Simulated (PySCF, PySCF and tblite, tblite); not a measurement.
# (CH3CH2)2CF2 (C₅H₁₀F₂): conformers and averaged spectra, part 2 of 4

PySCF and tblite. Atoms count from 0. Earlier steps stand in the parts before.

## (8) Shieldings, conformer 1: PBE0/pcSseg-1 in chloroform

The job: settings as JSON, then the geometry in Å.

```
{"job": {"xc": "PBE0", "basis": "pcSseg-1", "solvent": "chloroform", "kind": "nmr", "pop": true}, "charge": 0, "multiplicity": 1}
C     -2.170223     0.451297     0.233107
C     -1.306079    -0.794976     0.320171
C      0.064286    -0.654629    -0.312248
F     -0.094665    -0.382756    -1.643211
F      0.678756    -1.873542    -0.253586
C      0.983550     0.385591     0.294980
C      2.344823     0.438106    -0.378010
H     -3.185041     0.245746     0.602463
H     -2.253129     0.794976    -0.808391
H     -1.764730     1.279936     0.833536
H     -1.160640    -1.108626     1.365431
H     -1.788923    -1.637373    -0.199860
H      0.479930     1.362281     0.225477
H      1.082987     0.153360     1.367314
H      2.857318    -0.531502    -0.300720
H      2.982299     1.202458     0.088874
H      2.242483     0.681686    -1.445238
```

The log of the run:

```text
coarse grid: 13808 points
cycle   1  E = -395.6417047573  dE =  6.125e-01  |g| = 7.231e-01  |ddm| = 3.349e+00
cycle   2  E = -395.5823803157  dE =  5.932e-02  |g| = 9.750e-01  |ddm| = 9.308e-01
cycle   3  E = -395.7361360299  dE = -1.538e-01  |g| = 7.040e-02  |ddm| = 5.421e-01
cycle   4  E = -395.7370014301  dE = -8.654e-04  |g| = 3.178e-02  |ddm| = 6.801e-02
cycle   5  E = -395.7372215023  dE = -2.201e-04  |g| = 3.625e-03  |ddm| = 2.470e-02
cycle   6  E = -395.7372240478  dE = -2.545e-06  |g| = 1.140e-03  |ddm| = 3.484e-03
final grid: 132968 points
cycle   7  E = -395.7932309359  dE = -4.863e-05  |g| = 8.992e-03  |ddm| = 2.714e-02
cycle   8  E = -395.7932216321  dE =  9.304e-06  |g| = 1.166e-02  |ddm| = 1.432e-02
cycle   9  E = -395.7932491787  dE = -2.755e-05  |g| = 9.651e-04  |ddm| = 7.635e-03
cycle  10  E = -395.7932493278  dE = -1.490e-07  |g| = 2.567e-04  |ddm| = 7.164e-04
cycle  11  E = -395.7932493390  dE = -1.122e-08  |g| = 3.854e-05  |ddm| = 1.550e-04
cycle  12  E = -395.7932493393  dE = -2.944e-10  |g| = 1.354e-05  |ddm| = 4.117e-05
converged SCF energy = -395.7932493393

GIAO shielding tensors (ppm)
atom      isotropic    diamagn.    paramagn.     s11        s22        s33       span
  0 C      175.243     247.752     -72.509    167.104    172.785    185.841     18.736
  1 C      150.743     249.319     -98.577    134.999    144.609    172.619     37.620
  2 C       57.272     244.119    -186.847     41.990     56.383     73.444     31.454
  3 F      316.126     477.918    -161.792    213.089    348.996    386.294    173.205
  4 F      301.961     476.833    -174.872    195.272    335.750    374.861    179.589
  5 C      154.887     251.482     -96.595    141.561    151.762    171.339     29.779
  6 C      178.087     244.849     -66.762    171.556    175.768    186.937     15.381
  7 H       30.178      27.381       2.798     25.503     27.163     37.869     12.366
  8 H       30.227      29.879       0.348     25.510     29.335     35.838     10.328
  9 H       30.308      30.323      -0.015     25.486     29.565     35.872     10.387
 10 H       29.673      30.972      -1.299     25.625     28.763     34.631      9.006
 11 H       29.350      29.979      -0.630     24.792     28.934     34.324      9.532
 12 H       29.397      32.570      -3.172     23.911     30.478     33.803      9.891
 13 H       29.815      31.929      -2.113     24.981     29.699     34.766      9.785
 14 H       29.987      28.466       1.521     24.838     28.951     36.173     11.334
 15 H       30.278      27.388       2.890     25.511     27.452     37.870     12.358
 16 H       30.088      28.867       1.221     24.966     29.090     36.209     11.243
```

Run time: 26 s. Hardware: 1 thread of Intel Xeon Platinum 8488C, shared host; peak memory 1 GiB.

This run: HOMO -8.96 eV, LUMO 1.62 eV; dipole 2.64 D.

## (9) Single-point energy, conformer 1: PBE0/def2-TZVP in chloroform

The job, as its differences from that of step 8:

```diff
@@ -1,2 +1,2 @@
-{"job": {"xc": "PBE0", "basis": "pcSseg-1", "solvent": "chloroform", "kind": "nmr", "pop": true}, "charge": 0, "multiplicity": 1}
+{"job": {"xc": "PBE0", "basis": "def2-TZVP", "solvent": "chloroform", "kind": "sp"}, "charge": 0, "multiplicity": 1}
 C     -2.170223     0.451297     0.233107
```

The log of the run:

```text
coarse grid: 13808 points
cycle   1  E = -395.8938762942  dE =  6.062e-01  |g| = 7.510e-01  |ddm| = 2.841e+00
cycle   2  E = -395.8251630481  dE =  6.871e-02  |g| = 1.031e+00  |ddm| = 9.775e-01
cycle   3  E = -395.9928588793  dE = -1.677e-01  |g| = 7.896e-02  |ddm| = 5.682e-01
cycle   4  E = -395.9938912631  dE = -1.032e-03  |g| = 3.719e-02  |ddm| = 7.493e-02
cycle   5  E = -395.9941882610  dE = -2.970e-04  |g| = 4.045e-03  |ddm| = 2.497e-02
cycle   6  E = -395.9941913961  dE = -3.135e-06  |g| = 1.248e-03  |ddm| = 4.040e-03
final grid: 132968 points
cycle   7  E = -395.9903054427  dE = -1.072e-04  |g| = 8.559e-03  |ddm| = 7.523e-02
cycle   8  E = -395.9902985277  dE =  6.915e-06  |g| = 1.049e-02  |ddm| = 1.222e-02
cycle   9  E = -395.9903216432  dE = -2.312e-05  |g| = 1.076e-03  |ddm| = 6.362e-03
cycle  10  E = -395.9903217859  dE = -1.427e-07  |g| = 3.909e-04  |ddm| = 8.453e-04
cycle  11  E = -395.9903218117  dE = -2.581e-08  |g| = 4.908e-05  |ddm| = 2.649e-04
cycle  12  E = -395.9903218122  dE = -4.690e-10  |g| = 1.638e-05  |ddm| = 5.749e-05
converged SCF energy = -395.9903218122
```

Wall time 24 s (1 thread of Intel Xeon Platinum 8488C, shared host); peak memory 1 GiB.

In short: HOMO -8.90 eV, LUMO 1.35 eV; dipole 2.66 D.

## (10) Shieldings, conformer 2: PBE0/pcSseg-1 in chloroform

The job: settings as JSON, then the geometry in Å.

```
{"job": {"xc": "PBE0", "basis": "pcSseg-1", "solvent": "chloroform", "kind": "nmr", "pop": false}, "charge": 0, "multiplicity": 1}
C      1.952256    -0.203339     0.339014
C      0.937108     0.916120     0.191906
C     -0.161549     0.630248    -0.811142
F      0.399592     0.513991    -2.051561
F     -0.972570     1.728440    -0.866544
C     -1.020911    -0.594549    -0.574279
C     -1.747901    -0.595340     0.758600
H      2.379158    -0.474171    -0.638018
H      1.506172    -1.109827     0.776979
H      2.779499     0.104693     0.994516
H      0.461821     1.152670     1.156433
H      1.423901     1.841993    -0.153637
H     -1.737343    -0.623585    -1.410471
H     -0.379928    -1.483658    -0.679432
H     -2.435137    -1.450581     0.827417
H     -2.339881     0.323517     0.880051
H     -1.051285    -0.664592     1.608184
```

The log of the run:

```text
coarse grid: 13808 points
cycle   1  E = -395.6432844430  dE =  6.167e-01  |g| = 7.214e-01  |ddm| = 3.345e+00
cycle   2  E = -395.5850992032  dE =  5.819e-02  |g| = 9.698e-01  |ddm| = 9.342e-01
cycle   3  E = -395.7369057595  dE = -1.518e-01  |g| = 6.849e-02  |ddm| = 5.451e-01
cycle   4  E = -395.7376968525  dE = -7.911e-04  |g| = 3.305e-02  |ddm| = 6.830e-02
cycle   5  E = -395.7379365582  dE = -2.397e-04  |g| = 3.439e-03  |ddm| = 2.631e-02
cycle   6  E = -395.7379388484  dE = -2.290e-06  |g| = 1.183e-03  |ddm| = 3.530e-03
final grid: 132968 points
cycle   7  E = -395.7930741966  dE = -5.117e-05  |g| = 9.211e-03  |ddm| = 2.779e-02
cycle   8  E = -395.7930628759  dE =  1.132e-05  |g| = 1.224e-02  |ddm| = 1.513e-02
cycle   9  E = -395.7930932874  dE = -3.041e-05  |g| = 9.649e-04  |ddm| = 8.240e-03
cycle  10  E = -395.7930934362  dE = -1.488e-07  |g| = 2.654e-04  |ddm| = 7.362e-04
cycle  11  E = -395.7930934482  dE = -1.207e-08  |g| = 4.126e-05  |ddm| = 1.676e-04
cycle  12  E = -395.7930934486  dE = -3.502e-10  |g| = 1.299e-05  |ddm| = 4.491e-05
converged SCF energy = -395.7930934486

GIAO shielding tensors (ppm)
atom      isotropic    diamagn.    paramagn.     s11        s22        s33       span
  0 C      175.498     248.004     -72.506    167.365    172.929    186.200     18.834
  1 C      155.094     250.619     -95.526    138.251    153.367    173.664     35.413
  2 C       55.616     244.355    -188.740     41.613     55.528     69.705     28.092
  3 F      298.145     476.231    -178.086    212.722    320.955    360.757    148.035
  4 F      298.098     476.175    -178.077    212.873    320.717    360.705    147.833
  5 C      155.117     250.626     -95.509    138.300    153.366    173.684     35.385
  6 C      175.544     247.992     -72.448    167.375    173.021    186.235     18.861
  7 H       30.251      29.604       0.646     25.526     29.012     36.214     10.689
  8 H       30.375      30.725      -0.351     25.449     29.992     35.682     10.233
  9 H       30.182      27.925       2.258     25.532     27.056     37.959     12.427
 10 H       29.468      31.823      -2.355     26.096     28.703     33.604      7.508
 11 H       29.526      29.986      -0.460     24.951     28.884     34.743      9.792
 12 H       29.528      30.008      -0.479     24.959     28.879     34.748      9.789
 13 H       29.467      31.850      -2.383     26.095     28.694     33.613      7.518
 14 H       30.189      27.934       2.254     25.539     27.059     37.968     12.430
 15 H       30.260      29.586       0.674     25.533     29.020     36.227     10.693
 16 H       30.381      30.721      -0.340     25.451     30.007     35.684     10.233
```

It took 20 s on 1 thread of Intel Xeon Platinum 8488C, shared host; peak memory 1 GiB.

In short: HOMO -8.92 eV, LUMO 1.53 eV; dipole 2.72 D.

## (11) Single-point energy, conformer 2: PBE0/def2-TZVP in chloroform

The job, as its differences from that of step 10:

```diff
@@ -1,2 +1,2 @@
-{"job": {"xc": "PBE0", "basis": "pcSseg-1", "solvent": "chloroform", "kind": "nmr", "pop": false}, "charge": 0, "multiplicity": 1}
+{"job": {"xc": "PBE0", "basis": "def2-TZVP", "solvent": "chloroform", "kind": "sp"}, "charge": 0, "multiplicity": 1}
 C      1.952256    -0.203339     0.339014
```

The log of the run:

```text
coarse grid: 13808 points
cycle   1  E = -395.8956354617  dE =  6.103e-01  |g| = 7.483e-01  |ddm| = 2.868e+00
cycle   2  E = -395.8286049399  dE =  6.703e-02  |g| = 1.024e+00  |ddm| = 1.037e+00
cycle   3  E = -395.9935727748  dE = -1.650e-01  |g| = 7.663e-02  |ddm| = 6.055e-01
cycle   4  E = -395.9945008578  dE = -9.281e-04  |g| = 3.876e-02  |ddm| = 7.870e-02
cycle   5  E = -395.9948271960  dE = -3.263e-04  |g| = 3.866e-03  |ddm| = 2.844e-02
cycle   6  E = -395.9948301011  dE = -2.905e-06  |g| = 1.262e-03  |ddm| = 4.182e-03
final grid: 132968 points
cycle   7  E = -395.9904391784  dE = -1.127e-04  |g| = 8.728e-03  |ddm| = 9.017e-02
cycle   8  E = -395.9904305296  dE =  8.649e-06  |g| = 1.103e-02  |ddm| = 1.333e-02
cycle   9  E = -395.9904558804  dE = -2.535e-05  |g| = 1.108e-03  |ddm| = 7.092e-03
cycle  10  E = -395.9904560357  dE = -1.553e-07  |g| = 3.987e-04  |ddm| = 9.837e-04
cycle  11  E = -395.9904560629  dE = -2.730e-08  |g| = 5.432e-05  |ddm| = 2.892e-04
cycle  12  E = -395.9904560636  dE = -6.163e-10  |g| = 1.549e-05  |ddm| = 6.982e-05
converged SCF energy = -395.9904560636
```

Run time: 22 s. Hardware: 1 thread of Intel Xeon Platinum 8488C, shared host; peak memory 1.1 GiB.

Key values: HOMO -8.86 eV, LUMO 1.28 eV; dipole 2.74 D.

## (12) Shieldings, conformer 3: PBE0/pcSseg-1 in chloroform

The job: settings as JSON, then the geometry in Å.

```
{"job": {"xc": "PBE0", "basis": "pcSseg-1", "solvent": "chloroform", "kind": "nmr", "pop": false}, "charge": 0, "multiplicity": 1}
C     -2.434853     0.667011    -0.281762
C     -1.294809    -0.333491    -0.360719
C      0.019904     0.224998     0.144077
F     -0.141154     0.641741     1.436428
F      0.325377     1.350681    -0.569201
C      1.193160    -0.731283     0.078270
C      2.486115    -0.120292     0.589906
H     -3.369903     0.226394    -0.656458
H     -2.211418     1.560568    -0.882128
H     -2.598800     0.990689     0.755999
H     -1.520901    -1.234738     0.231207
H     -1.136400    -0.665858    -1.399027
H      0.924396    -1.626600     0.661219
H      1.299640    -1.053711    -0.969818
H      3.312399    -0.843070     0.528871
H      2.380776     0.193863     1.638178
H      2.759476     0.765126    -0.001701
```

The log of the run:

```text
coarse grid: 13808 points
cycle   1  E = -395.6422284560  dE =  6.125e-01  |g| = 7.244e-01  |ddm| = 3.352e+00
cycle   2  E = -395.5823833442  dE =  5.985e-02  |g| = 9.776e-01  |ddm| = 9.240e-01
cycle   3  E = -395.7372651175  dE = -1.549e-01  |g| = 7.143e-02  |ddm| = 5.361e-01
cycle   4  E = -395.7381720347  dE = -9.069e-04  |g| = 3.082e-02  |ddm| = 6.744e-02
cycle   5  E = -395.7383780728  dE = -2.060e-04  |g| = 3.771e-03  |ddm| = 2.369e-02
cycle   6  E = -395.7383808922  dE = -2.819e-06  |g| = 9.741e-04  |ddm| = 3.504e-03
final grid: 132968 points
cycle   7  E = -395.7937884701  dE = -4.912e-05  |g| = 9.033e-03  |ddm| = 2.891e-02
cycle   8  E = -395.7937799573  dE =  8.513e-06  |g| = 1.154e-02  |ddm| = 1.435e-02
cycle   9  E = -395.7938071204  dE = -2.716e-05  |g| = 9.939e-04  |ddm| = 7.453e-03
cycle  10  E = -395.7938072777  dE = -1.573e-07  |g| = 2.506e-04  |ddm| = 7.236e-04
cycle  11  E = -395.7938072882  dE = -1.053e-08  |g| = 3.769e-05  |ddm| = 1.490e-04
cycle  12  E = -395.7938072885  dE = -2.833e-10  |g| = 1.349e-05  |ddm| = 4.027e-05
converged SCF energy = -395.7938072885

GIAO shielding tensors (ppm)
atom      isotropic    diamagn.    paramagn.     s11        s22        s33       span
  0 C      177.901     245.047     -67.146    170.971    176.017    186.715     15.744
  1 C      150.786     250.104     -99.317    138.819    140.578    172.962     34.144
  2 C       58.931     244.375    -185.444     43.697     57.339     75.758     32.061
  3 F      319.405     478.247    -158.842    196.434    330.186    431.595    235.162
  4 F      319.341     478.401    -159.060    197.070    329.756    431.198    234.127
  5 C      150.781     250.105     -99.324    138.823    140.566    172.954     34.131
  6 C      177.892     245.022     -67.130    170.965    176.013    186.700     15.735
  7 H       30.304      26.925       3.379     25.584     27.377     37.952     12.368
  8 H       30.008      28.917       1.090     24.910     29.140     35.973     11.063
  9 H       30.016      28.822       1.194     24.926     29.124     35.998     11.072
 10 H       29.607      31.508      -1.901     24.866     29.673     34.281      9.414
 11 H       29.611      31.600      -1.989     24.853     29.703     34.276      9.423
 12 H       29.606      31.501      -1.895     24.863     29.675     34.280      9.417
 13 H       29.610      31.586      -1.976     24.858     29.694     34.279      9.421
 14 H       30.305      26.891       3.414     25.586     27.378     37.951     12.365
 15 H       30.013      28.807       1.206     24.919     29.137     35.983     11.065
 16 H       30.009      28.893       1.117     24.914     29.132     35.982     11.068
```

Wall time 18 s (1 thread of Intel Xeon Platinum 8488C, shared host); peak memory 1.1 GiB.

In short: HOMO -9.03 eV, LUMO 1.55 eV; dipole 2.56 D.

## (13) Single-point energy, conformer 3: PBE0/def2-TZVP in chloroform

The job, as its differences from that of step 12:

```diff
@@ -1,2 +1,2 @@
-{"job": {"xc": "PBE0", "basis": "pcSseg-1", "solvent": "chloroform", "kind": "nmr", "pop": false}, "charge": 0, "multiplicity": 1}
+{"job": {"xc": "PBE0", "basis": "def2-TZVP", "solvent": "chloroform", "kind": "sp"}, "charge": 0, "multiplicity": 1}
 C     -2.434853     0.667011    -0.281762
```

The log of the run:

```text
coarse grid: 13808 points
cycle   1  E = -395.8935701377  dE =  6.065e-01  |g| = 7.525e-01  |ddm| = 2.816e+00
cycle   2  E = -395.8240344849  dE =  6.954e-02  |g| = 1.034e+00  |ddm| = 9.040e-01
cycle   3  E = -395.9932419719  dE = -1.692e-01  |g| = 8.022e-02  |ddm| = 5.231e-01
cycle   4  E = -395.9943327440  dE = -1.091e-03  |g| = 3.597e-02  |ddm| = 7.213e-02
cycle   5  E = -395.9946082881  dE = -2.755e-04  |g| = 4.238e-03  |ddm| = 2.314e-02
cycle   6  E = -395.9946118519  dE = -3.564e-06  |g| = 1.047e-03  |ddm| = 3.743e-03
final grid: 132968 points
cycle   7  E = -395.9906557136  dE = -1.038e-04  |g| = 8.668e-03  |ddm| = 7.067e-02
cycle   8  E = -395.9906491150  dE =  6.599e-06  |g| = 1.055e-02  |ddm| = 1.164e-02
cycle   9  E = -395.9906724819  dE = -2.337e-05  |g| = 1.092e-03  |ddm| = 6.265e-03
cycle  10  E = -395.9906726286  dE = -1.467e-07  |g| = 3.793e-04  |ddm| = 7.957e-04
cycle  11  E = -395.9906726527  dE = -2.416e-08  |g| = 4.457e-05  |ddm| = 2.205e-04
cycle  12  E = -395.9906726531  dE = -3.716e-10  |g| = 1.650e-05  |ddm| = 4.711e-05
converged SCF energy = -395.9906726531
```

It took 20 s on 1 thread of Intel Xeon Platinum 8488C, shared host; peak memory 1.1 GiB.

In short: HOMO -8.96 eV, LUMO 1.27 eV; dipole 2.58 D.

(Continued in part 3 of 4.)
